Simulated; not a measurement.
# BeTl: a trial structure relaxed, part 2 of 3

Where does this trial cell of BeTl go when cell and atoms are let free?

DFT PBE, scalar-relativistic, plane waves, PAW. The steps go on from the part before.

### Step 4. Full relaxation

The end of the coarse run is made exact in the group found at a tolerance of 0.06 Å and reduced to its primitive cell.

Input file input.yaml:

```yaml
crystal:
  lattice:
    - [3.2000625108, 0.0, 0.0]
    - [0.0, 5.5350319116, 0.0]
    - [0.0, 0.0, 4.3129346775]
  atoms:
    - { symbol: Be, position: [0.5, 0.5, 0.8526093431] }
    - { symbol: Be, position: [0.0, 0.0, 0.1473906569] }
    - { symbol: Tl, position: [0.0, 0.5, 0.3506097821] }
    - { symbol: Tl, position: [0.5, 0.0, 0.6493902179] }
basis:
  ecutwfc: 420
kpoints:
  mp_grid: { grid: [14, 8, 12] }
hamiltonian:
  xc: pbe
scf:
  occupations: { method: gaussian, width: 0.1 }
output:
  forces: true
  stress: true
  eigenvalues: true
  write_density: true
  write_potential: true
  elf: true
  volumetric_format: npy
relax:
  adjacent_minimum: "off"
  f_tol: 0.01
  max_steps: 80
  cell: { stress_tol: 0.05 }
```

Launch:

```
$ dft run input.yaml --threads 1 --pin off --max-ram 2560MiB --backend cpu --events-out ev --progress --plain --runs-dir out
```

The program printed:

```text
Warning: RAYON_NUM_THREADS=1 ignored (pool sized by the plan → 1); use --threads N
Engine: dft, x86_64-unknown-linux-gnu
Pseudopotentials: kind: paw
Pseudopotential: Be, paw, valence charge 2, recommended cutoff 420 eV (normal), Be.paw
Pseudopotential: Tl, paw, valence charge 13, recommended cutoff 420 eV (normal), Tl.paw
Functional definition: PBE
  parameter kappa = 0.804
  parameter beta = 0.06672455060314922
  exchange = pbe_x(kappa = kappa, mu = beta*pi^2/3)
  correlation = pbe_c(beta = beta)
Crystal: 4 atoms, lattice volume = 76.393 Å³
Basis set: ecut = 420 eV, 1499 PW (Γ), exchange–correlation on 48×80×60 points (8 copies of the dense FFT grid, shifted against one another)
Bands: 19, of which v1, the nominal top of the filled ones, is band 15 counted from 1 (14 counted from 0)
Symmetry: 8 space group operations
Space group: Pmmn (ITA 59), of the structure as read, at distance tolerance 4.2e-5 Å
k-points: 280 of 1344
Non-local potential: Be, projectors of the file, l = 0: 2, l = 1: 2, l = 2: 1
Non-local potential: Tl, projectors of the file, l = 0: 2, l = 1: 2, l = 2: 2, l = 3: 1
PAW form: soft (Blöchl's): semilocal exchange-correlation on the pseudo side does not see the compensation charge
PAW one-centre angular grid: Be, 110 points (default); XC on 64 Gauss nodes
PAW one-centre angular grid: Tl, 590 points (default); XC on 64 Gauss nodes
Initial density: superposition of atomic densities (neutral atoms: chi_scale 0, normalization atom), corrected by the library's trained network
Initial wavefunctions: pseudopotential atomic-orbital guess
Functional: x = pbe(κ = 0.804, μ = 0.2195149727645171), c = pbe(β = 0.06672455060314922)
SCF iter   1: F=—  HF=-23070.675860 eV  |F-HF|=—  |Δ(HF+E_count)|=         —  Δρ=2.13e-3  dr2=6.21e-3  ethr=1.77e-3  ⟨swp⟩=6.2  Hψ=27500  notcnv=0
preconditioner: auto → Kerker (q_TF=auto, 2.335 Å⁻¹)  [metal: Δε(μ)=0.006 eV  Ē_g=11.631 eV  σ=0.100 eV  W_gap=0.03  n_scr=16 (ndim 8)  ℏωp=23.3 eV  f_vac=0.000  D(μ)=1.50/eV (n_scr^D=8)]
SCF iter   2: F=—  HF=-23070.674689 eV  |F-HF|=—  |Δ(HF+E_count)|=   1.17e-3  Δρ=1.33e-3  dr2=2.49e-3  ethr=2.07e-5  ⟨swp⟩=1.5  Hψ=9109  notcnv=0
SCF iter   3: F=—  HF=-23070.674161 eV  |F-HF|=—  |Δ(HF+E_count)|=   5.28e-4  Δρ=2.75e-4  dr2=7.07e-5  ethr=8.31e-6  ⟨swp⟩=2.2  Hψ=8690  notcnv=0
SCF iter   4: F=—  HF=-23070.674074 eV  |F-HF|=—  |Δ(HF+E_count)|=   8.68e-5  Δρ=8.22e-5  dr2=7.83e-6  ethr=2.36e-7  ⟨swp⟩=2.1  Hψ=9085  notcnv=0
SCF iter   5: F=—  HF=-23070.674072 eV  |F-HF|=—  |Δ(HF+E_count)|=   1.85e-6  Δρ=2.57e-5  dr2=5.40e-7  ethr=2.61e-8  ⟨swp⟩=2.9  Hψ=9774  notcnv=0
SCF iter   6: F=-23070.674072 eV  HF=-23070.674072 eV  |F-HF|=3.11e-9  |Δ(HF+E_count)|=   6.30e-8  Δρ=6.01e-6  dr2=3.07e-8  ethr=3.33e-10  ⟨swp⟩=8.6  Hψ=34873  notcnv=0
SCF 1 converged in 6 iterations: F = -23070.674072 eV  dr2 = 3.07e-8
relax step   1: F+E_penalty+E_count = -23070.67407246 eV  Δ(F+E_penalty+E_count) = +0.000e0 eV  max|allowed force component| = 1.397e-1 eV/Å  Δτ_max = 0.0000 Å  P = +0.175 GPa  Ω = 76.393 Å³  (6 SCF iters, dr2 threshold 1.00e-7 eV, accepted)
Crystal: 4 atoms, lattice volume = 78.291 Å³
Basis set: ecut = 420 eV, 1511 PW (Γ), exchange–correlation on 48×80×60 points (8 copies of the dense FFT grid, shifted against one another)
Initial density: handed on by an earlier stage of this run
Initial wavefunctions: those handed on with the density
iter 1 solved again at ethr=1.71e-4 eV; its pass at ethr=3.10e-3 eV (dr2=5.14e-2 eV) is discarded
SCF iter   1: F=—  HF=-23070.677622 eV  |F-HF|=—  |Δ(HF+E_count)|=         —  Δρ=1.06e-2  dr2=5.14e-2  ethr=1.71e-4  ⟨swp⟩=1.0  Hψ=34908  notcnv=0
preconditioner: auto → Kerker (q_TF=auto, 2.325 Å⁻¹)  [metal: Δε(μ)=0.005 eV  Ē_g=11.493 eV  σ=0.100 eV  W_gap=0.03  n_scr=16 (ndim 8)  ℏωp=23.0 eV  f_vac=0.000  D(μ)=1.75/eV (n_scr^D=10)]
SCF iter   2: F=—  HF=-23070.673987 eV  |F-HF|=—  |Δ(HF+E_count)|=   3.64e-3  Δρ=6.28e-3  dr2=1.93e-2  ethr=1.71e-4  ⟨swp⟩=1.0  Hψ=5320  notcnv=0
SCF iter   3: F=—  HF=-23070.672262 eV  |F-HF|=—  |Δ(HF+E_count)|=   1.72e-3  Δρ=5.33e-4  dr2=1.78e-4  ethr=6.42e-5  ⟨swp⟩=2.1  Hψ=9300  notcnv=0
SCF iter   4: F=—  HF=-23070.672275 eV  |F-HF|=—  |Δ(HF+E_count)|=   1.27e-5  Δρ=8.75e-5  dr2=6.27e-6  ethr=5.93e-7  ⟨swp⟩=2.0  Hψ=6902  notcnv=0
SCF iter   5: F=—  HF=-23070.672276 eV  |F-HF|=—  |Δ(HF+E_count)|=   9.47e-7  Δρ=2.55e-5  dr2=4.07e-7  ethr=1.33e-9  ⟨swp⟩=9.3  Hψ=40916  notcnv=0
SCF iter   6: F=-23070.672276 eV  HF=-23070.672276 eV  |F-HF|=9.48e-9  |Δ(HF+E_count)|=   1.02e-7  Δρ=5.65e-6  dr2=3.31e-8  ethr=1.33e-9  ⟨swp⟩=7.0  Hψ=29494  notcnv=0
SCF 2 converged in 6 iterations: F = -23070.672276 eV  dr2 = 3.31e-8
relax step   2: F+E_penalty+E_count = -23070.67227599 eV  Δ(F+E_penalty+E_count) = +1.796e-3 eV  max|allowed force component| = 1.663e-1 eV/Å  Δτ_max = 0.1920 Å  P = -0.650 GPa  Ω = 78.291 Å³  energy of the carried Pulay correction = -5.639e-4 eV  (6 SCF iters, dr2 threshold 4.00e-7 eV, rejected (line search))
Crystal: 4 atoms, lattice volume = 77.138 Å³
iter 1 solved again at ethr=4.56e-5 eV; its pass at ethr=3.10e-3 eV (dr2=1.37e-2 eV) is discarded
SCF iter   1: F=—  HF=-23070.687378 eV  |F-HF|=—  |Δ(HF+E_count)|=         —  Δρ=5.63e-3  dr2=1.41e-2  ethr=4.56e-5  ⟨swp⟩=1.4  Hψ=31796  notcnv=0
preconditioner: auto → Kerker (q_TF=auto, 2.331 Å⁻¹)  [metal: Δε(μ)=0.027 eV  Ē_g=11.568 eV  σ=0.100 eV  W_gap=0.15  n_scr=16 (ndim 8)  ℏωp=23.2 eV  f_vac=0.000  D(μ)=1.64/eV (n_scr^D=10)]
SCF iter   2: F=—  HF=-23070.686217 eV  |F-HF|=—  |Δ(HF+E_count)|=   1.16e-3  Δρ=3.31e-3  dr2=5.24e-3  ethr=4.56e-5  ⟨swp⟩=1.0  Hψ=5320  notcnv=0
SCF iter   3: F=—  HF=-23070.685653 eV  |F-HF|=—  |Δ(HF+E_count)|=   5.64e-4  Δρ=2.74e-4  dr2=4.58e-5  ethr=1.75e-5  ⟨swp⟩=2.0  Hψ=9276  notcnv=0
SCF iter   4: F=—  HF=-23070.685600 eV  |F-HF|=—  |Δ(HF+E_count)|=   5.35e-5  Δρ=3.89e-5  dr2=1.30e-6  ethr=1.53e-7  ⟨swp⟩=2.1  Hψ=7145  notcnv=0
SCF iter   5: F=—  HF=-23070.685600 eV  |F-HF|=—  |Δ(HF+E_count)|=   4.78e-7  Δρ=1.30e-5  dr2=9.72e-8  ethr=4.32e-9  ⟨swp⟩=2.7  Hψ=9174  notcnv=0
SCF iter   6: F=—  HF=-23070.685600 eV  |F-HF|=—  |Δ(HF+E_count)|=   1.87e-8  Δρ=2.73e-6  dr2=9.02e-9  ethr=3.24e-10  ⟨swp⟩=3.0  Hψ=10086  notcnv=0
SCF iter   7: F=—  HF=-23070.685600 eV  |F-HF|=—  |Δ(HF+E_count)|=  8.69e-10  Δρ=1.05e-6  dr2=1.03e-9  ethr=3.01e-11  ⟨swp⟩=2.8  Hψ=9790  notcnv=0
SCF iter   8: F=—  HF=-23070.685600 eV  |F-HF|=—  |Δ(HF+E_count)|=  6.18e-11  Δρ=2.41e-7  dr2=4.66e-11  ethr=3.43e-12  ⟨swp⟩=2.9  Hψ=9963  notcnv=0
SCF iter   9: F=-23070.685600 eV  HF=-23070.685600 eV  |F-HF|=3.64e-12  |Δ(HF+E_count)|=  7.28e-12  Δρ=5.69e-8  dr2=2.28e-12  ethr=1.00e-12  ⟨swp⟩=5.0  Hψ=20536  notcnv=0
SCF 3 converged in 9 iterations: F = -23070.685600 eV  dr2 = 2.28e-12
relax step   3: F+E_penalty+E_count = -23070.68560037 eV  Δ(F+E_penalty+E_count) = -1.153e-2 eV  max|allowed force component| = 1.287e-2 eV/Å  Δτ_max = 0.0932 Å  P = -0.112 GPa  Ω = 77.138 Å³  energy of the carried Pulay correction = -2.234e-4 eV  (9 SCF iters, accepted)
Crystal: 4 atoms, lattice volume = 76.991 Å³
iter 1 solved again at ethr=1.17e-7 eV; its pass at ethr=3.10e-3 eV (dr2=3.52e-5 eV) is discarded
SCF iter   1: F=—  HF=-23070.685849 eV  |F-HF|=—  |Δ(HF+E_count)|=         —  Δρ=2.53e-4  dr2=3.94e-5  ethr=1.17e-7  ⟨swp⟩=2.5  Hψ=29577  notcnv=0
preconditioner: auto → Kerker (q_TF=auto, 2.332 Å⁻¹)  [metal: Δε(μ)=0.018 eV  Ē_g=11.584 eV  σ=0.100 eV  W_gap=0.10  n_scr=16 (ndim 8)  ℏωp=23.2 eV  f_vac=0.000  D(μ)=1.65/eV (n_scr^D=10)]
SCF iter   2: F=—  HF=-23070.685776 eV  |F-HF|=—  |Δ(HF+E_count)|=   7.27e-5  Δρ=1.46e-4  dr2=1.34e-5  ethr=1.17e-7  ⟨swp⟩=1.0  Hψ=5355  notcnv=0
SCF iter   3: F=—  HF=-23070.685774 eV  |F-HF|=—  |Δ(HF+E_count)|=   2.89e-6  Δρ=2.04e-5  dr2=4.71e-7  ethr=4.48e-8  ⟨swp⟩=2.1  Hψ=6344  notcnv=0
SCF iter   4: F=-23070.685773 eV  HF=-23070.685773 eV  |F-HF|=1.11e-8  |Δ(HF+E_count)|=   1.38e-7  Δρ=7.05e-6  dr2=4.13e-8  ethr=2.84e-10  ⟨swp⟩=7.6  Hψ=32745  notcnv=0
SCF 4 converged in 4 iterations: F = -23070.685773 eV  dr2 = 4.13e-8
relax step   4: F+E_penalty+E_count = -23070.68577345 eV  Δ(F+E_penalty+E_count) = -1.731e-4 eV  max|allowed force component| = 4.808e-3 eV/Å  Δτ_max = 0.0040 Å  P = -0.007 GPa  Ω = 76.991 Å³  energy of the carried Pulay correction = -1.794e-4 eV  (4 SCF iters, dr2 threshold 8.51e-8 eV, accepted)
Crystal: 4 atoms, lattice volume = 77.028 Å³
iter 1 solved again at ethr=6.91e-8 eV; its pass at ethr=3.10e-3 eV (dr2=2.07e-5 eV) is discarded
SCF iter   1: F=—  HF=-23070.685880 eV  |F-HF|=—  |Δ(HF+E_count)|=         —  Δρ=1.79e-4  dr2=1.97e-5  ethr=6.91e-8  ⟨swp⟩=2.5  Hψ=29476  notcnv=0
preconditioner: auto → Kerker (q_TF=auto, 2.332 Å⁻¹)  [metal: Δε(μ)=0.018 eV  Ē_g=11.589 eV  σ=0.100 eV  W_gap=0.10  n_scr=16 (ndim 8)  ℏωp=23.2 eV  f_vac=0.000  D(μ)=1.65/eV (n_scr^D=10)]
SCF iter   2: F=—  HF=-23070.685813 eV  |F-HF|=—  |Δ(HF+E_count)|=   6.65e-5  Δρ=1.09e-4  dr2=8.04e-6  ethr=6.58e-8  ⟨swp⟩=1.0  Hψ=5320  notcnv=0
SCF iter   3: F=—  HF=-23070.685810 eV  |F-HF|=—  |Δ(HF+E_count)|=   2.72e-6  Δρ=1.26e-5  dr2=1.40e-7  ethr=2.68e-8  ⟨swp⟩=2.1  Hψ=8768  notcnv=0
SCF iter   4: F=—  HF=-23070.685811 eV  |F-HF|=—  |Δ(HF+E_count)|=   6.13e-7  Δρ=3.32e-6  dr2=8.04e-9  ethr=4.67e-10  ⟨swp⟩=2.9  Hψ=9855  notcnv=0
SCF iter   5: F=-23070.685811 eV  HF=-23070.685811 eV  |F-HF|=1.06e-10  |Δ(HF+E_count)|=  7.68e-10  Δρ=6.32e-7  dr2=2.30e-10  ethr=2.26e-11  ⟨swp⟩=6.0  Hψ=27339  notcnv=0
SCF 5 converged in 5 iterations: F = -23070.685811 eV  dr2 = 2.30e-10
relax step   5: F+E_penalty+E_count = -23070.68581105 eV  Δ(F+E_penalty+E_count) = -3.760e-5 eV  max|allowed force component| = 3.935e-3 eV/Å  Δτ_max = 0.0028 Å  P = -0.016 GPa  Ω = 77.028 Å³  energy of the carried Pulay correction = -1.905e-4 eV  (5 SCF iters, dr2 threshold 6.79e-9 eV, accepted)
Initial wavefunctions: pseudopotential atomic-orbital guess (no wavefunctions were taken with the density)
iter 1 solved again at ethr=5.37e-7 eV; its pass at ethr=3.10e-3 eV (dr2=1.61e-4 eV) is discarded
SCF iter   1: F=—  HF=-23070.686059 eV  |F-HF|=—  |Δ(HF+E_count)|=         —  Δρ=2.51e-5  dr2=6.91e-8  ethr=5.37e-7  ⟨swp⟩=2.7  Hψ=39594  notcnv=0
eigensolver tolerance schedule: the retry pair's looser diagonalisation over-reported the residual by 2330.28 of it (diagonalisation noise at 0.68 of the residual, at the tolerance the schedule requests for it); recorded, not acted on — ethr = c·dr2/N_el stays at c = 1.0e-1
preconditioner: auto → Kerker (q_TF=auto, 2.332 Å⁻¹)  [metal: Δε(μ)=0.018 eV  Ē_g=11.588 eV  σ=0.100 eV  W_gap=0.10  n_scr=16 (ndim 8)  ℏωp=23.2 eV  f_vac=0.000  D(μ)=1.65/eV (n_scr^D=10)]
SCF iter   2: F=—  HF=-23070.685994 eV  |F-HF|=—  |Δ(HF+E_count)|=   6.50e-5  Δρ=1.32e-5  dr2=1.79e-8  ethr=2.30e-10  ⟨swp⟩=2.2  Hψ=9633  notcnv=0
SCF iter   3: F=—  HF=-23070.685994 eV  |F-HF|=—  |Δ(HF+E_count)|=   1.24e-7  Δρ=1.05e-6  dr2=2.03e-10  ethr=5.95e-11  ⟨swp⟩=2.0  Hψ=9392  notcnv=0
SCF iter   4: F=-23070.685994 eV  HF=-23070.685994 eV  |F-HF|=7.28e-12  |Δ(HF+E_count)|=  6.00e-10  Δρ=1.15e-7  dr2=7.02e-12  ethr=1.00e-12  ⟨swp⟩=5.2  Hψ=24354  notcnv=0
SCF 6 converged in 4 iterations: F = -23070.685994 eV  dr2 = 7.02e-12
relax step   6: F+E_penalty+E_count = -23070.68599396 eV  Δ(F+E_penalty+E_count) = -1.829e-4 eV  max|allowed force component| = 3.933e-3 eV/Å  Δτ_max = 0.0000 Å  P = -0.017 GPa  Ω = 77.028 Å³  stress off target by 4.42e-2 GPa  SCF on the basis re-selected at this cell (its energy is not comparable with the rows above)  (4 SCF iters)
basis re-selected at this cell: Δ(F+E_penalty+E_count) = -1.829e-4 eV, ΔP = -0.001 GPa vs the last step (what re-selecting the basis moved, of the pressure what is left beyond the Pulay correction that the steps carried, after the strain that the cell walked since its last selection, with what the two solves' SCF thresholds leave and, on support functions, any second-order correction that the steps lacked; it is no measure of the basis error at this ecutwfc). This SCF's stress stands 4.42e-2 GPa from its target on what of the cell is left free (relax.cell.stress_tol is 5.00e-2 GPa) and its largest allowed force component is 3.93e-3 eV/Å (relax.f_tol is 1.00e-2 eV/Å): within both
SCF converged after 4 iterations
Free energy (F): -23070.685994 eV
Harris-Foulkes:  -23070.685994 eV  (|F-HF|=7.28e-12)
Internal energy: -23070.677721 eV  (E = F + TS)
E sigma→0 (E₀):  -23070.681858 eV
Entropy (-TS):   -0.008273 eV (-2.068 meV/atom)
Fermi energy:    9.384504 eV
--- Per-component energies (eV) ---
  E_band       = 9.012074
  E_kinetic    = 702.945158
  E_local      = -1964.027748  (includes V_loc(G=0)·N_el)
  E_nonlocal   = 642.448587
  E_hartree    = 750.915291
  E_xc         = -496.827923
  E_vxc        = -321.195236  (∫ρ·V_xc dr)
  E_paw        = -20450.170818  (= ΣΔE_a)
  E_vpaw       = -552.989240  (= ΣTr[D̂ρ^β])
  E_aug_tail   = 0.000066  (compensation charges beyond the density's cutoff)
  E_ewald      = -2255.960335
  E_smearing   = -0.008273  (= −TS)
  E_closure    = -0.000000  (closes the sum)
  Σ components = -23070.685994   (vs F -23070.685994, Δ=0.00e0)
--- Forces (eV/Å), atoms counted from 1 ---
  atom   1  Be    -0.00000000     0.00000000    -0.00236278
  atom   2  Be     0.00000000     0.00000000     0.00236278
  atom   3  Tl    -0.00000000     0.00000000     0.00393310
  atom   4  Tl     0.00000000     0.00000000    -0.00393310
  max |Σ_I F_I| component: 0.00e0 eV/Å
--- Stress (GPa, compression-positive) ---
       -0.044222       0.000000       0.000000
        0.000000       0.014266      -0.000000
        0.000000      -0.000000      -0.021390
  P = ⅓ Tr σ = -0.0171 GPa (-0.171 kbar)
--- Band table (eV; the first three rows and the last of 280) ---
  k-point 0: bands = ["-2.7299", "-2.5515", "-2.4090", "-2.2310", "-2.1882", "-2.0526", "-2.0312", "-1.9867", "-1.9799", "-1.8068", "-0.9004", "3.2837", "5.4448", "7.6447", "8.6982", "11.5839", "12.5421", "12.6675", "13.3229"]
  k-point 1: bands = ["-2.7286", "-2.5524", "-2.3974", "-2.2308", "-2.1837", "-2.0513", "-2.0334", "-1.9963", "-1.9840", "-1.8079", "-0.8466", "3.2696", "5.5209", "7.0542", "9.0558", "11.4831", "12.3256", "12.6219", "13.8274"]
  k-point 2: bands = ["-2.7252", "-2.5551", "-2.3650", "-2.2296", "-2.1729", "-2.0478", "-2.0393", "-2.0228", "-1.9951", "-1.8108", "-0.6848", "3.1981", "5.7461", "6.2366", "8.9131", "11.5458", "11.9928", "12.8576", "14.8076"]
  k-point 279: bands = ["-2.5419", "-2.5419", "-2.3794", "-2.3794", "-2.0979", "-2.0979", "-2.0629", "-2.0629", "-1.7287", "-1.7287", "4.8545", "4.8545", "6.6241", "6.6241", "7.1278", "7.1278", "8.5691", "8.5691", "14.1731"]
--- Relaxed structure (5 steps of the walk, 4 accepted, 1 SCFs on fresh bases) ---
  F+E_penalty+E_count = -23070.68599396 eV   max|allowed force component| = 3.933e-3 eV/Å   (the final SCF, on the basis selected at the relaxed cell)
  cell:  # Å, volume = 77.0280 Å³
    - [3.208090947149341, 1.161997278163184e-33, -9.295965084981609e-33]
    - [2.0098644929963174e-33, 5.617943065688223, 6.029593478988952e-33]
    - [-1.2528786654880182e-32, 4.6983004293541716e-33, 4.2739028746048815]
  atoms:
    - { symbol: Be, position: [0.5, 0.5, 0.8361183601342045] }
    - { symbol: Be, position: [-1.9559772798217212e-34, 2.1382117680737565e-50, 0.16388163986579543] }
    - { symbol: Tl, position: [2.2568961626700877e-34, 0.5, 0.3305803920359625] }
    - { symbol: Tl, position: [0.5, 8.552847072295026e-50, 0.6694196079640375] }
```

Wall time 6.1 min (1 thread of Intel Xeon at 2.50GHz (Skylake/Cascade Lake), shared host); peak memory 0.63 GiB.

Step by step:

| step | E - E(step 1) (eV/cell) | largest force component (eV/Å) | pressure (GPa) | volume (Å³) |
| --- | --- | --- | --- | --- |
| 1 | 0.0000 | 0.1397 | 0.18 | 76.39 |
| 2 | 0.0018 | 0.1663 | -0.65 | 78.29 |
| 3 | -0.0115 | 0.0129 | -0.11 | 77.14 |
| 4 | -0.0117 | 0.0048 | -0.01 | 76.99 |
| 5 | -0.0117 | 0.0039 | -0.02 | 77.03 |
| 6 | -0.0119 | 0.0039 | -0.02 | 77.03 |

Step 1 is the start. Step 6 repeats the geometry before it on a plane-wave basis chosen anew for that cell, so its energy need not be comparable with the rows above. Step 2 was tried and not accepted.

|  | before | after | change |
| --- | --- | --- | --- |
| a (Å) | 3.200 | 3.208 | +0.3 % |
| b (Å) | 5.535 | 5.618 | +1.5 % |
| c (Å) | 4.313 | 4.274 | -0.9 % |
| volume (Å³/atom) | 19.10 | 19.26 | +0.8 % |
| shortest distance (Å) | 2.678 | 2.653 | -0.9 % |
| space group (0.01 Å) | Pmmn | Pmmn | same |

Forces and stress were held to the start's 8 operations: a distortion of lower symmetry was not tested.

Density in a lattice plane of the grid's cell (edges 3.21 and 4.27 Å, at 0.000 of the third edge), which holds Be and Tl.

Values in e/Å³, 12 rows by 10 columns:
```
0.19 0.21 0.26 0.36 0.51 0.58 0.51 0.36 0.26 0.21
0.18 0.22 0.41 0.88 1.70 2.15 1.70 0.88 0.41 0.22
0.17 0.25 0.67 1.93 4.33 5.80 4.33 1.93 0.67 0.25
0.17 0.28 0.83 2.59 6.11 8.54 6.11 2.59 0.83 0.28
0.17 0.25 0.65 1.86 4.15 5.52 4.15 1.86 0.65 0.25
0.17 0.21 0.38 0.80 1.50 1.89 1.50 0.80 0.38 0.21
0.20 0.21 0.25 0.34 0.47 0.54 0.47 0.34 0.25 0.21
0.22 0.22 0.22 0.21 0.21 0.21 0.21 0.21 0.22 0.22
0.15 0.18 0.19 0.17 0.14 0.13 0.14 0.17 0.19 0.18
0.05 0.11 0.17 0.15 0.12 0.11 0.12 0.15 0.17 0.11
0.13 0.17 0.19 0.16 0.14 0.13 0.14 0.16 0.19 0.17
0.21 0.22 0.22 0.21 0.21 0.21 0.21 0.21 0.22 0.22
```
Columns run along the first of these edges and rows up along the second, over one cell in 10 and 12 even steps from the bottom left corner. Atoms in the plane (fractional): Be at (1.00, 0.16), Tl at (0.50, 0.67).

ELF in the same plane.

Ten even steps from ' ' (0.00) to '@' (0.67):
```
@@@@@@@@%%##**++++++++++**##%%@@@@@@
%%%%####**++++++++++++++++++**####%%
******++++++++++++++++++++++++++****
========++++++--::::::--++++++======
----====++++--..      ..--++++====--
::--====++==::          ::==++====--
::----==++==::          ::==++==----
------==++++--..      ..--++++==----
--======++++==--::..::--==++++======
++++++++++++++++++==++++++++++++++++
######**++++++++++++++++++++++**####
@@@@@@%%##**++++++++++++++**##%%@@@@
@@@@@@@@@@%%##**++++++**##%%@@@@@@@@
++**##@@@@%%##**********##%%@@@@##**
....--**%%%%##****++****##%%%%**--..
      ::++####**++++++**####++::    
      ::++******++++++******++::    
    ..==**####**++++++**####**==..  
::--++%%@@%%##**++++++**##%%@@%%++--
%%%%@@@@@@%%##**++++++**##%%@@@@@@%%
```
Columns run along the first of these edges and rows up along the second, over one cell in 18 and 20 even steps from the bottom left corner. Atoms in the plane (fractional): Be at (1.00, 0.16), Tl at (0.50, 0.67).

Both are smooth fields of the valence electrons: close to the nuclei they are not physical.

Maxima of ELF outside the ion cores: 0.68 on the Be–Tl line, 0.9 Å from Be; 0.67 in the shell around Be, 0.8 Å from Be.

(Continued in part 3 of 3.)
